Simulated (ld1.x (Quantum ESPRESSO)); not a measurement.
**A PAW potential for Rh, from input to tests**

Do these settings give a usable potential? It is generated, then checked for transferability, scattering, ghosts and hardness.

The numbers are computed with ld1.x (Quantum ESPRESSO) 7.5 (PBE, scalar-relativistic, spin-unpolarised reference atom).

## (1) Settings

The settings as typed:

```json
{
  "element": "rhodium (Rh, Z = 45)",
  "type": "PAW",
  "frozen core": "[Ar] 3d10",
  "valence charge": "17",
  "reference configuration": "4s2 4p6 4d8 5s1 5p0",
  "partial waves": "4s (bound): rcut 1.25, rcutus 1.55 bohr; 5s (bound): rcut 1.25, rcutus 1.55 bohr; 4p (bound): rcut 1.80, rcutus 1.95 bohr; 5p (bound, empty): rcut 1.80, rcutus 1.95 bohr; 4d (bound): rcut 0.95, rcutus 1.35 bohr; 4d channel at 4.55 Ry: rcut 0.95, rcutus 1.35 bohr; 4f channel at -0.2 Ry: rcut 1.80, rcutus 2.00 bohr; 4f channel at 0.15 Ry: rcut 1.80, rcutus 2.00 bohr",
  "local potential": "all-electron potential smoothed inside 1.15 bohr (lloc = -1)",
  "core correction": "Bessel-smoothed model core inside 1.30 bohr",
  "augmentation charge": "PSQ, inside the norm-conserving radii"
}
```

The outer shells as boxes (Hund's rule for the drawing; the calculation is spin-unpolarised):

```
[Ar] core
3d [↑↓][↑↓][↑↓][↑↓][↑↓]
4s [↑↓]
4p [↑↓][↑↓][↑↓]
4d [↑↓][↑↓][↑↓][↑ ][↑ ]
5s [↑ ]
5p [  ][  ][  ]
```

An earlier all-electron run gives the scale for the radii.

All-electron outer shells of the reference configuration (PBE, scalar-relativistic, ld1.x):

```csv
shell,level (eV),outermost node (bohr),outermost maximum (bohr)
3p,-482.86,0.15,0.34
3d,-300.61,–,0.29
4s,-82.49,0.47,0.88
4p,-50.42,0.47,0.94
4d,-5.94,0.46,1.14
5s,-4.30,1.19,2.63
5p,-0.85,1.35,3.93
```

## (2) Generation

Rh.in

```
 &input
   title='Rh', zed=45., rel=1, dft='PBE', iswitch=3,
   config='[Kr] 4d8 4f-2 5s1 5p0',
   nld=4, rlderiv=2.20, eminld=-8.0, emaxld=5.0, deld=0.04
 /
 &inputp
   pseudotype=3, lpaw=.true., tm=.true., lloc=-1, rcloc=1.15,
   nlcc=.true., new_core_ps=.true., rcore=1.30,
   which_augfun='PSQ', rmatch_augfun_nc=.true.,
   file_pseudopw='Rh.UPF', file_wfcaegen='ae.wfc', file_wfcncgen='nc.wfc', file_beta='beta', file_chi='chi', file_wfcusgen='us.wfc'
 /
8
4S  1  0   2.00   0.00  1.25  1.55  0.0
5S  2  0   1.00   0.00  1.25  1.55  0.0
4P  2  1   6.00   0.00  1.80  1.95  0.0
5P  3  1   0.00   0.00  1.80  1.95  0.0
4D  3  2   8.00   0.00  0.95  1.35  0.0
4D  3  2   0.00   4.55  0.95  1.35  0.0
4F  4  3  -2.00  -0.20  1.80  2.00  0.0
4F  4  3  -2.00   0.15  1.80  2.00  0.0
 &test
   configts(1)='4s2 4p6 4d8 5s1 5p0'
 /
```

Launch:

```sh
$ ld1.x < Rh.in > Rh.out
```

What the program wrote to Rh.out (without the banner and most projector matrices):

```text
     Program LD1 v.7.5
     --------------------------- All-electron run ----------------------------

     Rh
     scalar relativistic calculation

     atomic number is 45.00
     dft =PBE   lsd =0 sic =0 latt =0  beta=0.20 tr2=1.0E-14
     Exchange-correlation= PBE
                           (   1   4   3   4   0   0   0)
     mesh =1233 r(mesh) =  98.82371 a.u. xmin = -7.00 dx = 0.01250
     1 Ry =  13.60569312 eV, c = 137.03599908

     n l     nl                  e(Ry)          e(Ha)          e(eV)
     1 0     1S 1( 2.00)     -1693.3289      -846.6645    -23038.9134
     2 0     2S 1( 2.00)      -245.4905      -122.7453     -3340.0684
     2 1     2P 1( 6.00)      -220.0045      -110.0023     -2993.3141
     3 0     3S 1( 2.00)       -43.8678       -21.9339      -596.8524
     3 1     3P 1( 6.00)       -35.4892       -17.7446      -482.8551
     4 0     4S 1( 2.00)        -6.0632        -3.0316       -82.4943
     4 1     4P 1( 6.00)        -3.7058        -1.8529       -50.4205
     3 2     3D 1(10.00)       -22.0941       -11.0470      -300.6054
     4 2     4D 1( 8.00)        -0.4366        -0.2183        -5.9401
     5 0     5S 1( 1.00)        -0.3160        -0.1580        -4.3000
     5 1     5P 1( 0.00)        -0.0625        -0.0313        -0.8508

     final scf error:  3.4E-15 reached in  34 iterations

     Etot =   -9568.237171 Ry,   -4784.118585 Ha, -130182.498676 eV

     Ekin =    9909.476171 Ry,    4954.738085 Ha,  134825.291786 eV
     Encl =  -23095.705633 Ry,  -11547.852817 Ha, -314233.083303 eV
     Eh   =    3894.991096 Ry,    1947.495548 Ha,   52994.053566 eV
     Exc  =    -276.998804 Ry,    -138.499402 Ha,   -3768.760725 eV

     normalization and overlap integrals

     s(1S/1S) =  1.000000  <r> =   0.0326  <r2> =    0.0014  r(max) =   0.0211
     s(2S/2S) =  1.000000  <r> =   0.1419  <r2> =    0.0237  r(max) =   0.1201
     s(2P/2P) =  1.000000  <r> =   0.1237  <r2> =    0.0187  r(max) =   0.0959
     s(3S/3S) =  1.000000  <r> =   0.3906  <r2> =    0.1746  r(max) =   0.3520
     s(3P/3P) =  1.000000  <r> =   0.3905  <r2> =    0.1772  r(max) =   0.3433
     s(4S/4S) =  1.000000  <r> =   0.9803  <r2> =    1.0896  r(max) =   0.8766
     s(4P/4P) =  1.000000  <r> =   1.0819  <r2> =    1.3435  r(max) =   0.9449
     s(3D/3D) =  1.000000  <r> =   0.3704  <r2> =    0.1640  r(max) =   0.2918
     s(4D/4D) =  1.000000  <r> =   1.5921  <r2> =    3.1759  r(max) =   1.1398
     s(5S/5S) =  1.000000  <r> =   3.3065  <r2> =   12.7169  r(max) =   2.6336
     s(5P/5P) =  1.000000  <r> =   5.3143  <r2> =   34.1679  r(max) =   3.9288

     ------------------------ End of All-electron run ------------------------

     --------------------- Generating PAW atomic setup --------------------

      Generating local potential from pseudized AE potential:
      Matching radius rcloc =   1.1500

      Local pseudo, rcloc= 1.154 Estimated cut-off energy=    18.88 Ry

      Computing core charge for nlcc:

       r > 1.31 : true rho core
      Core charge pseudized with two Bessel functions
      Integrated core pseudo-charge :   0.37
      Wfc-us  4S rcutus= 1.558  Estimated cut-off energy=    22.57 Ry
      Wfc-us  5S rcutus= 1.558  Estimated cut-off energy=    45.24 Ry
      Wfc-us  4P rcutus= 1.951  Estimated cut-off energy=    22.88 Ry
      Wfc-us  5P rcutus= 1.951  Estimated cut-off energy=    42.81 Ry
      Wfc-us  4D rcutus= 1.341  Estimated cut-off energy=    62.70 Ry
      Wfc-us  4D rcutus= 1.341  Estimated cut-off energy=    87.19 Ry
      Wfc-us  4F rcutus= 2.000  Estimated cut-off energy=    34.84 Ry
      Wfc-us  4F rcutus= 2.000  Estimated cut-off energy=    35.12 Ry

     Required augmentation: PSQ   radius:    2.000000

     Q pseudized with Bessel functions
     Expected ecutrho=     492.4719 due to l1=  2   l2=  3

     Estimated PAW energy = -469.639775 Ryd

     The PAW screened D coefficients
    18.47681     7.61941     0.00000     0.00000     0.00000     0.00000
     0.00000     0.00000
     7.61941     2.99804     0.00000     0.00000     0.00000     0.00000
     0.00000     0.00000
     0.00000     0.00000    -0.19188     1.64746     0.00000     0.00000
     0.00000     0.00000
     0.00000     0.00000     1.64746     0.92210     0.00000     0.00000
     0.00000     0.00000
     0.00000     0.00000     0.00000     0.00000     0.56901     0.57986
     0.00000     0.00000
     0.00000     0.00000     0.00000     0.00000     0.57986     0.63529
     0.00000     0.00000
     0.00000     0.00000     0.00000     0.00000     0.00000     0.00000
    -0.01833    -0.01915
     0.00000     0.00000     0.00000     0.00000     0.00000     0.00000
    -0.01915    -0.01954

     The PAW descreened D coefficients (US)
     3.00180    -1.34278     0.00000     0.00000     0.00000     0.00000
     0.00000     0.00000
    -1.34278    -0.41104     0.00000     0.00000     0.00000     0.00000
     0.00000     0.00000
     0.00000     0.00000     8.92749    -0.31705     0.00000     0.00000
     0.00000     0.00000
     0.00000     0.00000    -0.31705    -1.67522     0.00000     0.00000
     0.00000     0.00000
     0.00000     0.00000     0.00000     0.00000     0.98024     0.97049
     0.00000     0.00000
     0.00000     0.00000     0.00000     0.00000     0.97049     1.00535
     0.00000     0.00000
     0.00000     0.00000     0.00000     0.00000     0.00000     0.00000
     0.37435     0.38634
     0.00000     0.00000     0.00000     0.00000     0.00000     0.00000
     0.38634     0.40051

     ------------------- End of pseudopotential generation -------------------

     [... the all-electron block is printed once more ...]


     Computing logarithmic derivative in   2.19703
     Computing logarithmic derivative in   2.19703
     Computing the partial wave expansion
     R is outside the sphere for l=    0 j= 0.00
     R is outside the sphere for l=    0 j= 0.00
     R is outside the sphere for l=    1 j= 0.00
     R is outside the sphere for l=    1 j= 0.00
     R is outside the sphere for l=    2 j= 0.00
     R is outside the sphere for l=    2 j= 0.00
     R is outside the sphere for l=    3 j= 0.00
     R is outside the sphere for l=    3 j= 0.00

     ---------------------- Testing the pseudopotential ----------------------

     Rh
     scalar relativistic calculation

     atomic number is 45.00   valence charge is 17.00
     dft = SLA  PW   PBX  PBC   lsd =0 sic =0 latt =0  beta=0.20 tr2=1.0E-14
     mesh =1233 r(mesh) =  98.82371 xmin = -7.00 dx = 0.01250

     n l     nl             e AE (Ry)        e PS (Ry)    De AE-PS (Ry)
     1 0     4S   1( 2.00)       -6.06322       -6.06321       -0.00001
     2 1     4P   1( 6.00)       -3.70584       -3.70584        0.00001
     3 2     4D   1( 8.00)       -0.43659       -0.43658       -0.00001
     2 0     5S   1( 1.00)       -0.31604       -0.31604       -0.00000
     3 1     5P   1( 0.00)       -0.06254       -0.06253       -0.00000

     eps = 8.2E-15  iter =  7

     Etot =   -9568.237171 Ry,   -4784.118585 Ha, -130182.498676 eV
     Etotps =  -469.639780 Ry,    -234.819890 Ha,   -6389.774722 eV

     Ekin =     300.717997 Ry,     150.358998 Ha,    4091.476783 eV
     Encl =    -683.486106 Ry,    -341.743053 Ha,   -9299.302217 eV
     Ehrt =     190.127118 Ry,      95.063559 Ha,    2586.811217 eV
     Ecxc =    -276.998788 Ry,    -138.499394 Ha,   -3768.760505 eV
     (Ecc =      -0.315189 Ry,      -0.157594 Ha,      -4.288363 eV)

     ---------------------- End of pseudopotential test ----------------------
```

It took 4.8 s on 1 thread of Intel Xeon Platinum 8259CL at 2.50GHz, shared host. This counts the later configuration tests of the new file too.

All-electron and pseudo partial waves u(r) = r·R(r), from the program's wave files:

| r (bohr) | 4d AE | 4d PS | 5s AE | 5s PS |
| --- | --- | --- | --- | --- |
| 0.100 | -0.1776 | 0.0035 | -0.1105 | -0.1585 |
| 0.200 | -0.3945 | 0.0269 | 0.0791 | -0.3013 |
| 0.300 | -0.3628 | 0.0843 | 0.1684 | -0.4149 |
| 0.400 | -0.1624 | 0.1797 | 0.0771 | -0.4898 |
| 0.500 | 0.0914 | 0.3062 | -0.0715 | -0.5217 |
| 0.600 | 0.3299 | 0.4484 | -0.1931 | -0.5115 |
| 0.700 | 0.5242 | 0.5866 | -0.2578 | -0.4647 |
| 0.800 | 0.6670 | 0.7027 | -0.2657 | -0.3897 |
| 0.900 | 0.7614 | 0.7852 | -0.2293 | -0.2966 |
| 1.000 | 0.8153 | 0.8313 | -0.1631 | -0.1948 |
| 1.100 | 0.8379 | 0.8463 | -0.0804 | -0.0921 |
| 1.200 | 0.8375 | 0.8400 | 0.0088 | 0.0064 |
| 1.300 | 0.8212 | 0.8213 | 0.0977 | 0.0982 |
| 1.400 | 0.7943 | 0.7943 | 0.1818 | 0.1823 |
| 1.500 | 0.7607 | 0.7607 | 0.2589 | 0.2589 |
| 1.600 | 0.7233 | 0.7233 | 0.3275 | 0.3275 |
| 1.700 | 0.6842 | 0.6842 | 0.3873 | 0.3873 |
| 1.800 | 0.6446 | 0.6446 | 0.4383 | 0.4383 |
| 1.900 | 0.6056 | 0.6056 | 0.4812 | 0.4812 |
| 2.000 | 0.5678 | 0.5678 | 0.5165 | 0.5165 |
| 2.100 | 0.5315 | 0.5315 | 0.5447 | 0.5447 |
| 2.200 | 0.4970 | 0.4970 | 0.5667 | 0.5667 |
| 2.300 | 0.4643 | 0.4643 | 0.5831 | 0.5831 |
| 2.400 | 0.4334 | 0.4334 | 0.5946 | 0.5946 |
| 2.500 | 0.4045 | 0.4045 | 0.6017 | 0.6017 |
| 2.600 | 0.3773 | 0.3773 | 0.6050 | 0.6050 |

(Part 1 of 2 ends here.)
